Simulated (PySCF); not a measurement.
**C2H9GaSi: NMR shifts at several levels of theory**

How much do the NMR shifts of C2H9GaSi (`[CH3][GaH][CH2][SiH3]`) depend on the level of theory, and what does each level cost?

The runs use PySCF 2.14.0, with density-fitted response routines of our own; the level of theory stands in each step. All values are computed, except where a source is named. Atoms are numbered from 0 throughout.

**1. Starting geometry**

13 atoms, charge 0, multiplicity 1; geometry from: GFN2-xTB. The atoms were then displaced at random by about 0.01 Å, so the start is not that level's minimum.

Bonds of the start (Å): C0–Ga1 2.06, Ga1–C2 2.05, C2–Si3 1.88, C0–H4 1.09, C0–H5 1.08, C0–H6 1.09, Ga1–H7 1.62, C2–H8 1.10, C2–H9 1.08, Si3–H10 1.48, Si3–H11 1.49, Si3–H12 1.44.

**2. Geometry optimisation at PBE0-D3(BJ)/def2-SVP**

What the job is given:

```
{"job": {"xc": "PBE0", "basis": "def2-SVP", "d3": "d3bj", "grid": 1, "shake": 0.01, "kind": "geom"}, "charge": 0, "multiplicity": 1}
C      2.245770    -0.492160     0.259250
Ga     0.864090     1.012750    -0.040730
C     -1.091740     0.809660    -0.635530
Si    -1.841700    -0.711480     0.164470
H      1.854450    -1.425110    -0.150970
H      2.430180    -0.602570     1.317700
H      3.188410    -0.243900    -0.233300
H      1.395350     2.524170     0.205570
H     -1.624430     1.724110    -0.334950
H     -1.128590     0.721780    -1.707030
H     -1.777010    -0.621980     1.642630
H     -3.286760    -0.788490    -0.201440
H     -1.222200    -1.923670    -0.295990
```

Started as:

```
> OMP_NUM_THREADS=1 python probes_run.py task.json out
```

One launch serves the whole session: the jobs run in the order shown.

The program printed:

```text
step   0  E = -2295.08771769  max force = 0.028695
step   1  E = -2295.09419573  max force = 0.012671
step   2  E = -2295.09578833  max force = 0.004378
step   3  E = -2295.09600251  max force = 0.001817
step   4  E = -2295.09608057  max force = 0.000948
step   5  E = -2295.09612389  max force = 0.000914
step   6  E = -2295.09619617  max force = 0.001037
step   7  E = -2295.09625609  max force = 0.001549
step   8  E = -2295.09636403  max force = 0.001972
step   9  E = -2295.09648516  max force = 0.001592
step  10  E = -2295.09667409  max force = 0.001241
step  11  E = -2295.09676330  max force = 0.001004
step  12  E = -2295.09679881  max force = 0.000817
step  13  E = -2295.09682062  max force = 0.000391
step  14  E = -2295.09682794  max force = 0.000269
optimisation converged
```

Run time: 1.9 min. Hardware: 1 thread of Intel Xeon Platinum 8175M at 2.50GHz, shared host; peak memory 0.54 GiB.

The steps of the relaxation:

```csv
step,energy from step 0 (eV),largest force component (eV/Å)
0,0.0000,1.4756
1,-0.1763,0.6516
2,-0.2196,0.2251
3,-0.2254,0.0934
4,-0.2276,0.0487
5,-0.2287,0.0470
6,-0.2307,0.0533
7,-0.2323,0.0797
8,-0.2353,0.1014
9,-0.2386,0.0819
10,-0.2437,0.0638
11,-0.2461,0.0516
12,-0.2471,0.0420
13,-0.2477,0.0201
14,-0.2479,0.0138
```

Close pairs (by a distance rule), those that changed most:

```csv
bond,before (Å),after (Å),change (Å)
C0–Ga1,2.065,1.967,-0.098
Ga1–C2,2.054,1.975,-0.080
Si3–H12,1.437,1.498,+0.061
Ga1–H7,1.621,1.577,-0.044
C2–H9,1.076,1.104,+0.028
C0–H5,1.080,1.104,+0.023
Si3–H10,1.482,1.498,+0.016
C0–H6,1.092,1.101,+0.009
```

The final coordinates are the input of the step that follows.

```csv
at the end point,value
point group (found at 0.08 Å tolerance),C1
"rotational constants (GHz, main isotopes)","7.208, 1.637, 1.476"
dipole moment (D),1.06
```

**3. NMR shieldings: HF/pcSseg-1**

What the job is given:

```
{"job": {"kind": "nmr", "xc": "HF", "basis": "pcSseg-1", "pop": false}, "charge": 0, "multiplicity": 1}
C      2.302451    -0.350600    -0.042096
Ga     0.837613     0.946806     0.157912
C     -0.917201     0.601891    -0.679226
Si    -1.980499    -0.573173     0.323283
H      2.117490    -1.077431    -0.846544
H      2.417913    -0.911969     0.900961
H      3.262785     0.154603    -0.229401
H      1.023401     2.251507     1.023165
H     -1.469060     1.546148    -0.816719
H     -0.758418     0.143798    -1.670889
H     -2.217490    -0.035029     1.701397
H     -3.317111    -0.816660    -0.306608
H     -1.296035    -1.896875     0.474393
```

Level: GIAO HF/pcSseg-1 NMR shielding, non-relativistic, gas phase.

The program printed:

```text
final grid: 95984 points
cycle   1  E = -2292.8333915509  dE = -6.443e-01  |g| = 5.111e-01  |ddm| = 3.011e+00
cycle   2  E = -2292.8786619233  dE = -4.527e-02  |g| = 2.891e-01  |ddm| = 5.123e-01
cycle   3  E = -2292.8864182604  dE = -7.756e-03  |g| = 6.115e-02  |ddm| = 1.676e-01
cycle   4  E = -2292.8875226989  dE = -1.104e-03  |g| = 7.473e-03  |ddm| = 9.371e-02
cycle   5  E = -2292.8875514492  dE = -2.875e-05  |g| = 1.912e-03  |ddm| = 1.691e-02
cycle   6  E = -2292.8875534263  dE = -1.977e-06  |g| = 5.361e-04  |ddm| = 4.052e-03
cycle   7  E = -2292.8875536782  dE = -2.519e-07  |g| = 1.624e-04  |ddm| = 1.626e-03
cycle   8  E = -2292.8875536947  dE = -1.653e-08  |g| = 5.077e-05  |ddm| = 3.235e-04
cycle   9  E = -2292.8875536969  dE = -2.221e-09  |g| = 1.141e-05  |ddm| = 1.334e-04
cycle  10  E = -2292.8875536971  dE = -1.482e-10  |g| = 3.962e-06  |ddm| = 3.272e-05
converged SCF energy = -2292.8875536971

GIAO shielding tensors (ppm)
atom      isotropic    diamagn.    paramagn.     s11        s22        s33       span
  0 C      195.288     252.806     -57.518    182.740    196.321    206.802     24.062
  1 Ga    1300.354    2637.322   -1336.968   1114.522   1335.728   1450.812    336.290
  2 C      198.272     258.583     -60.312    184.054    196.431    214.331     30.278
  3 Si     459.466     875.166    -415.699    430.919    443.459    504.021     73.102
  4 H       31.525      31.755      -0.229     26.289     29.696     38.590     12.301
  5 H       31.794      30.597       1.197     27.313     28.383     39.688     12.375
  6 H       31.553      29.100       2.453     26.695     27.936     40.027     13.332
  7 H       26.322      28.999      -2.677     21.140     21.530     36.295     15.155
  8 H       31.803      31.323       0.480     26.542     28.490     40.377     13.835
  9 H       32.057      32.722      -0.666     27.173     29.141     39.856     12.683
 10 H       27.974      28.951      -0.977     24.332     26.272     33.317      8.985
 11 H       27.698      28.196      -0.498     24.142     25.119     33.833      9.691
 12 H       27.972      29.439      -1.467     24.022     27.082     32.812      8.790
```

Run time: 9.4 s. Hardware: 1 thread of Intel Xeon Platinum 8175M at 2.50GHz, shared host; peak memory 0.9 GiB.

Shifts follow as δ = σ(reference) − σ, with reference shieldings (ppm) from runs at the same level and on the same kind of geometry: 1H TMS 31.69, 13C TMS 190.8, 29Si TMS 393.4, 71Ga GaH4- 1839. The references are single molecules in the gas phase. Shifts against hydride references such as AlH4− lie on their own scale. Atoms listed in one row are averaged.

```csv
atoms,environment,σ (ppm),δ (ppm)
C0,methyl carbon bonded to Ga,195.3,-4.4
C2,sp3 CH2 bonded to Ga and Si,198.3,-7.4
H7,hydrogen on a Ga bonded to 2 C,26.32,5.36
"H10, H11, H12",hydrogen on a silicon bonded to C,27.88,3.80
"H4, H5, H6",hydrogen on a methyl carbon bonded to Ga,31.62,0.06
"H8, H9",hydrogen on an sp3 CH2 bonded to Ga and Si,31.93,-0.24
Ga1,"Ga bonded to 2 C, H",1300,539
Si3,"silicon bonded to C, 3 H",459.5,-66.0
```

**4. Shielding tensors: LDA/pcSseg-1**

The job, as its differences from that of step 3:

```diff
@@ -1,2 +1,2 @@
-{"job": {"kind": "nmr", "xc": "HF", "basis": "pcSseg-1", "pop": false}, "charge": 0, "multiplicity": 1}
+{"job": {"kind": "nmr", "xc": "LDA", "basis": "pcSseg-1", "pop": false}, "charge": 0, "multiplicity": 1}
 C      2.302451    -0.350600    -0.042096
```

With the program's defaults for keys left out, this is: GIAO LDA/pcSseg-1 NMR shielding, non-relativistic, gas phase.

The program printed:

```text
coarse grid: 46440 points
cycle   1  E = -2290.5458209154  dE = -5.430e-01  |g| = 1.525e+00  |ddm| = 3.272e+00
cycle   2  E = -2290.0497932876  dE =  4.960e-01  |g| = 2.239e+00  |ddm| = 2.193e+00
cycle   3  E = -2290.7746092295  dE = -7.248e-01  |g| = 2.419e-01  |ddm| = 1.734e+00
cycle   4  E = -2290.7889478149  dE = -1.434e-02  |g| = 1.198e-01  |ddm| = 3.544e-01
cycle   5  E = -2290.7917864246  dE = -2.839e-03  |g| = 3.311e-02  |ddm| = 1.220e-01
cycle   6  E = -2290.7920765664  dE = -2.901e-04  |g| = 8.485e-03  |ddm| = 4.082e-02
cycle   7  E = -2290.7920936567  dE = -1.709e-05  |g| = 2.638e-03  |ddm| = 9.301e-03
cycle   8  E = -2290.7920954893  dE = -1.833e-06  |g| = 5.136e-04  |ddm| = 3.278e-03
final grid: 95984 points
cycle   9  E = -2290.7920779061  dE = -9.549e-09  |g| = 6.448e-04  |ddm| = 2.440e-03
cycle  10  E = -2290.7920777904  dE =  1.156e-07  |g| = 9.195e-04  |ddm| = 1.998e-03
cycle  11  E = -2290.7920780388  dE = -2.483e-07  |g| = 1.392e-04  |ddm| = 1.086e-03
cycle  12  E = -2290.7920780443  dE = -5.526e-09  |g| = 1.822e-05  |ddm| = 1.498e-04
cycle  13  E = -2290.7920780444  dE = -8.458e-11  |g| = 6.655e-06  |ddm| = 2.395e-05
converged SCF energy = -2290.7920780444

GIAO shielding tensors (ppm)
atom      isotropic    diamagn.    paramagn.     s11        s22        s33       span
  0 C      176.355     253.519     -77.164    150.713    185.105    193.248     42.535
  1 Ga     839.517    2638.763   -1799.246    530.882    788.570   1199.098    668.216
  2 C      175.027     256.759     -81.732    148.460    175.933    200.689     52.229
  3 Si     409.985     880.681    -470.697    379.111    392.038    458.806     79.695
  4 H       30.177      30.969      -0.792     25.596     28.710     36.226     10.629
  5 H       30.621      29.610       1.011     26.536     27.561     37.765     11.228
  6 H       30.255      27.945       2.311     25.909     27.143     37.714     11.805
  7 H       23.731      27.873      -4.142     18.513     19.758     32.921     14.408
  8 H       29.949      29.867       0.082     25.058     27.633     37.156     12.097
  9 H       30.255      31.314      -1.060     25.826     28.117     36.822     10.996
 10 H       26.624      28.203      -1.578     23.117     24.991     31.765      8.649
 11 H       26.330      27.291      -0.961     22.998     23.798     32.194      9.196
 12 H       26.615      28.806      -2.191     22.823     25.773     31.249      8.425
```

Run time: 22 s. Hardware: 1 thread of Intel Xeon Platinum 8175M at 2.50GHz, shared host; peak memory 0.9 GiB.

Key values: δ C2 5.7, C0 4.4, Ga1 814, Si3 -91.6, H7 7.10, H10 4.30 ppm (means over like atoms).

**5. Shielding tensors: PBE/pcSseg-1**

The job, as its differences from that of step 4:

```diff
@@ -1,2 +1,2 @@
-{"job": {"kind": "nmr", "xc": "LDA", "basis": "pcSseg-1", "pop": false}, "charge": 0, "multiplicity": 1}
+{"job": {"kind": "nmr", "xc": "PBE", "basis": "pcSseg-1", "pop": false}, "charge": 0, "multiplicity": 1}
 C      2.302451    -0.350600    -0.042096
```

Method: GIAO PBE/pcSseg-1 NMR shielding, non-relativistic, gas phase.

The program printed:

```text
coarse grid: 46440 points
cycle   1  E = -2294.9550352290  dE = -5.548e-01  |g| = 1.438e+00  |ddm| = 3.287e+00
cycle   2  E = -2294.5316850571  dE =  4.234e-01  |g| = 2.101e+00  |ddm| = 2.132e+00
cycle   3  E = -2295.1718683332  dE = -6.402e-01  |g| = 1.972e-01  |ddm| = 1.627e+00
cycle   4  E = -2295.1810263316  dE = -9.158e-03  |g| = 1.060e-01  |ddm| = 3.166e-01
cycle   5  E = -2295.1835009488  dE = -2.475e-03  |g| = 2.654e-02  |ddm| = 1.125e-01
cycle   6  E = -2295.1836881614  dE = -1.872e-04  |g| = 6.583e-03  |ddm| = 3.269e-02
cycle   7  E = -2295.1836986557  dE = -1.049e-05  |g| = 2.166e-03  |ddm| = 7.610e-03
cycle   8  E = -2295.1836999050  dE = -1.249e-06  |g| = 4.294e-04  |ddm| = 2.633e-03
final grid: 95984 points
cycle   9  E = -2295.1836819524  dE = -2.492e-08  |g| = 5.465e-04  |ddm| = 2.258e-03
cycle  10  E = -2295.1836818622  dE =  9.022e-08  |g| = 7.957e-04  |ddm| = 1.619e-03
cycle  11  E = -2295.1836820459  dE = -1.837e-07  |g| = 1.064e-04  |ddm| = 8.928e-04
cycle  12  E = -2295.1836820493  dE = -3.349e-09  |g| = 1.259e-05  |ddm| = 1.239e-04
cycle  13  E = -2295.1836820493  dE = -3.638e-11  |g| = 5.082e-06  |ddm| = 1.641e-05
converged SCF energy = -2295.1836820493

GIAO shielding tensors (ppm)
atom      isotropic    diamagn.    paramagn.     s11        s22        s33       span
  0 C      177.379     252.837     -75.457    156.352    184.030    191.755     35.403
  1 Ga     939.117    2639.012   -1699.895    664.108    924.594   1228.648    564.539
  2 C      176.954     256.711     -79.757    154.119    177.002    199.741     45.621
  3 Si     418.275     880.021    -461.746    389.081    399.950    465.795     76.714
  4 H       30.672      31.462      -0.790     26.202     29.215     36.598     10.395
  5 H       31.032      30.103       0.929     27.087     28.062     37.947     10.861
  6 H       30.726      28.328       2.398     26.484     27.658     38.036     11.551
  7 H       24.554      28.551      -3.997     19.295     20.506     33.861     14.566
  8 H       30.514      30.360       0.154     25.752     28.130     37.661     11.908
  9 H       30.802      31.887      -1.085     26.490     28.647     37.269     10.778
 10 H       27.157      28.783      -1.626     23.722     25.555     32.194      8.473
 11 H       26.849      27.830      -0.981     23.578     24.338     32.632      9.054
 12 H       27.152      29.439      -2.287     23.444     26.319     31.694      8.250
```

It took 26 s on 1 thread of Intel Xeon Platinum 8175M at 2.50GHz, shared host; peak memory 0.91 GiB.

In short: δ C2 3.1, C0 2.7, Ga1 725, Si3 -83.7, H7 6.64, H10 4.14 ppm (means over like atoms).

**6. Shielding tensors: BLYP/pcSseg-1**

The job, as its differences from that of step 5:

```diff
@@ -1,2 +1,2 @@
-{"job": {"kind": "nmr", "xc": "PBE", "basis": "pcSseg-1", "pop": false}, "charge": 0, "multiplicity": 1}
+{"job": {"kind": "nmr", "xc": "BLYP", "basis": "pcSseg-1", "pop": false}, "charge": 0, "multiplicity": 1}
 C      2.302451    -0.350600    -0.042096
```

With the program's defaults for keys left out, this is: GIAO BLYP/pcSseg-1 NMR shielding, non-relativistic, gas phase.

The program printed:

```text
coarse grid: 46440 points
cycle   1  E = -2295.5130764318  dE = -5.315e-01  |g| = 1.483e+00  |ddm| = 3.300e+00
cycle   2  E = -2295.0266355095  dE =  4.864e-01  |g| = 2.196e+00  |ddm| = 2.263e+00
cycle   3  E = -2295.7474931662  dE = -7.209e-01  |g| = 2.188e-01  |ddm| = 1.749e+00
cycle   4  E = -2295.7592488253  dE = -1.176e-02  |g| = 1.173e-01  |ddm| = 3.512e-01
cycle   5  E = -2295.7621156368  dE = -2.867e-03  |g| = 3.025e-02  |ddm| = 1.211e-01
cycle   6  E = -2295.7623595126  dE = -2.439e-04  |g| = 7.970e-03  |ddm| = 3.745e-02
cycle   7  E = -2295.7623747647  dE = -1.525e-05  |g| = 2.462e-03  |ddm| = 9.073e-03
cycle   8  E = -2295.7623763972  dE = -1.633e-06  |g| = 5.095e-04  |ddm| = 3.109e-03
final grid: 95984 points
cycle   9  E = -2295.7623552031  dE = -2.398e-08  |g| = 6.336e-04  |ddm| = 2.465e-03
cycle  10  E = -2295.7623550848  dE =  1.183e-07  |g| = 9.195e-04  |ddm| = 1.892e-03
cycle  11  E = -2295.7623553268  dE = -2.420e-07  |g| = 1.326e-04  |ddm| = 1.046e-03
cycle  12  E = -2295.7623553318  dE = -5.010e-09  |g| = 1.632e-05  |ddm| = 1.486e-04
cycle  13  E = -2295.7623553319  dE = -6.912e-11  |g| = 6.037e-06  |ddm| = 2.063e-05
converged SCF energy = -2295.7623553319

GIAO shielding tensors (ppm)
atom      isotropic    diamagn.    paramagn.     s11        s22        s33       span
  0 C      171.775     250.946     -79.172    150.298    178.438    186.589     36.291
  1 Ga     912.322    2639.039   -1726.717    616.844    898.522   1221.600    604.757
  2 C      170.044     255.097     -85.054    145.208    171.009    193.913     48.705
  3 Si     407.533     879.536    -472.003    377.872    388.905    455.823     77.952
  4 H       30.803      31.498      -0.695     26.544     29.448     36.417      9.873
  5 H       31.171      30.150       1.021     27.445     28.316     37.753     10.308
  6 H       30.865      28.341       2.525     26.806     27.938     37.853     11.047
  7 H       24.675      28.916      -4.241     19.446     20.714     33.865     14.419
  8 H       30.668      30.312       0.357     26.210     28.440     37.354     11.144
  9 H       30.957      31.912      -0.955     26.936     28.965     36.970     10.033
 10 H       27.428      29.110      -1.682     24.075     25.862     32.346      8.271
 11 H       27.113      28.024      -0.911     23.926     24.652     32.760      8.834
 12 H       27.424      29.834      -2.410     23.811     26.614     31.846      8.036
```

Run time: 26 s. Hardware: 1 thread of Intel Xeon Platinum 8175M at 2.50GHz, shared host; peak memory 0.91 GiB.

Key values: δ C2 5.3, C0 3.5, Ga1 740, Si3 -84.1, H7 6.69, H10 4.04 ppm (means over like atoms).

**7. NMR shieldings: BP86/pcSseg-1**

The job, as its differences from that of step 6:

```diff
@@ -1,2 +1,2 @@
-{"job": {"kind": "nmr", "xc": "BLYP", "basis": "pcSseg-1", "pop": false}, "charge": 0, "multiplicity": 1}
+{"job": {"kind": "nmr", "xc": "BP86", "basis": "pcSseg-1", "pop": false}, "charge": 0, "multiplicity": 1}
 C      2.302451    -0.350600    -0.042096
```

Level: GIAO BP86/pcSseg-1 NMR shielding, non-relativistic, gas phase.

The program printed:

```text
coarse grid: 46440 points
cycle   1  E = -2295.8215366595  dE = -5.523e-01  |g| = 1.433e+00  |ddm| = 3.284e+00
cycle   2  E = -2295.4048438087  dE =  4.167e-01  |g| = 2.096e+00  |ddm| = 2.090e+00
cycle   3  E = -2296.0366465015  dE = -6.318e-01  |g| = 1.925e-01  |ddm| = 1.593e+00
cycle   4  E = -2296.0453132721  dE = -8.667e-03  |g| = 1.044e-01  |ddm| = 3.099e-01
cycle   5  E = -2296.0477630876  dE = -2.450e-03  |g| = 2.632e-02  |ddm| = 1.095e-01
cycle   6  E = -2296.0479491464  dE = -1.861e-04  |g| = 6.352e-03  |ddm| = 3.217e-02
cycle   7  E = -2296.0479590758  dE = -9.929e-06  |g| = 2.116e-03  |ddm| = 7.289e-03
final grid: 95984 points
cycle   8  E = -2296.0479319851  dE =  2.398e-06  |g| = 3.728e-03  |ddm| = 5.685e-03
cycle   9  E = -2296.0479233632  dE =  8.622e-06  |g| = 6.926e-03  |ddm| = 9.617e-03
cycle  10  E = -2296.0479356446  dE = -1.228e-05  |g| = 4.682e-04  |ddm| = 6.272e-03
cycle  11  E = -2296.0479357053  dE = -6.073e-08  |g| = 9.030e-05  |ddm| = 5.117e-04
cycle  12  E = -2296.0479357075  dE = -2.165e-09  |g| = 7.971e-06  |ddm| = 1.051e-04
cycle  13  E = -2296.0479357075  dE = -1.683e-11  |g| = 2.973e-06  |ddm| = 1.318e-05
converged SCF energy = -2296.0479357075

GIAO shielding tensors (ppm)
atom      isotropic    diamagn.    paramagn.     s11        s22        s33       span
  0 C      176.363     253.441     -77.079    155.163    183.178    190.748     35.585
  1 Ga     922.389    2639.078   -1716.688    637.118    905.730   1224.320    587.202
  2 C      175.940     257.313     -81.372    152.243    176.503    199.075     46.832
  3 Si     416.252     879.978    -463.726    387.526    397.876    463.354     75.828
  4 H       30.702      31.635      -0.933     26.261     29.281     36.563     10.302
  5 H       31.067      30.234       0.832     27.153     28.113     37.934     10.781
  6 H       30.767      28.372       2.395     26.545     27.733     38.021     11.476
  7 H       24.550      28.602      -4.052     19.306     20.539     33.804     14.497
  8 H       30.561      30.416       0.145     25.837     28.212     37.635     11.797
  9 H       30.840      32.019      -1.179     26.549     28.727     37.244     10.695
 10 H       27.230      28.864      -1.634     23.800     25.631     32.259      8.459
 11 H       26.926      27.874      -0.948     23.659     24.416     32.704      9.044
 12 H       27.220      29.533      -2.313     23.523     26.386     31.751      8.228
```

Run time: 26 s. Hardware: 1 thread of Intel Xeon Platinum 8175M at 2.50GHz, shared host; peak memory 0.77 GiB.

In short: δ C2 3.8, C0 3.4, Ga1 736, Si3 -82.3, H7 6.72, H10 4.14 ppm (means over like atoms).

**8. Shielding tensors: OPBE/pcSseg-1**

The job, as its differences from that of step 7:

```diff
@@ -1,2 +1,2 @@
-{"job": {"kind": "nmr", "xc": "BP86", "basis": "pcSseg-1", "pop": false}, "charge": 0, "multiplicity": 1}
+{"job": {"kind": "nmr", "xc": "OPBE", "basis": "pcSseg-1", "pop": false}, "charge": 0, "multiplicity": 1}
 C      2.302451    -0.350600    -0.042096
```

Level: GIAO OPBE/pcSseg-1 NMR shielding, non-relativistic, gas phase.

The program printed:

```text
coarse grid: 46440 points
cycle   1  E = -2296.0581193479  dE = -6.416e-01  |g| = 1.109e+00  |ddm| = 3.278e+00
cycle   2  E = -2295.8085917889  dE =  2.495e-01  |g| = 1.586e+00  |ddm| = 1.806e+00
cycle   3  E = -2296.2092952932  dE = -4.007e-01  |g| = 1.319e-01  |ddm| = 1.295e+00
cycle   4  E = -2296.2131090615  dE = -3.814e-03  |g| = 6.435e-02  |ddm| = 2.139e-01
cycle   5  E = -2296.2141992796  dE = -1.090e-03  |g| = 1.568e-02  |ddm| = 7.887e-02
cycle   6  E = -2296.2142649075  dE = -6.563e-05  |g| = 3.269e-03  |ddm| = 1.893e-02
cycle   7  E = -2296.2142678273  dE = -2.920e-06  |g| = 1.343e-03  |ddm| = 4.850e-03
final grid: 95984 points
cycle   8  E = -2296.2142610516  dE =  6.171e-07  |g| = 2.087e-03  |ddm| = 3.567e-03
cycle   9  E = -2296.2142587873  dE =  2.264e-06  |g| = 3.573e-03  |ddm| = 5.227e-03
cycle  10  E = -2296.2142621855  dE = -3.398e-06  |g| = 2.160e-04  |ddm| = 3.378e-03
cycle  11  E = -2296.2142621971  dE = -1.160e-08  |g| = 3.890e-05  |ddm| = 2.269e-04
cycle  12  E = -2296.2142621977  dE = -5.307e-10  |g| = 4.802e-06  |ddm| = 5.911e-05
converged SCF energy = -2296.2142621977

GIAO shielding tensors (ppm)
atom      isotropic    diamagn.    paramagn.     s11        s22        s33       span
  0 C      184.970     254.710     -69.740    168.949    189.506    196.454     27.505
  1 Ga    1043.448    2640.167   -1596.719    827.367   1055.393   1247.583    420.216
  2 C      186.958     258.762     -71.804    170.456    185.068    205.350     34.894
  3 Si     435.436     880.347    -444.911    407.947    417.195    481.168     73.221
  4 H       30.878      31.800      -0.922     26.243     29.296     37.095     10.852
  5 H       31.133      30.452       0.681     27.025     28.138     38.236     11.211
  6 H       30.904      28.587       2.317     26.532     27.700     38.481     11.950
  7 H       25.084      28.493      -3.409     19.780     20.781     34.691     14.911
  8 H       30.774      30.728       0.046     25.751     28.109     38.463     12.712
  9 H       31.032      32.272      -1.240     26.453     28.633     38.011     11.558
 10 H       27.242      28.798      -1.556     23.785     25.618     32.321      8.535
 11 H       26.930      27.943      -1.012     23.607     24.390     32.795      9.188
 12 H       27.240      29.434      -2.194     23.496     26.384     31.840      8.344
```

It took 25 s on 1 thread of Intel Xeon Platinum 8175M at 2.50GHz, shared host; peak memory 0.77 GiB.

This run: δ C0 0.2, C2 -1.8, Ga1 623, Si3 -75.1, H7 6.14, H10 4.09 ppm (means over like atoms).

(Continued in part 2 of 2.)
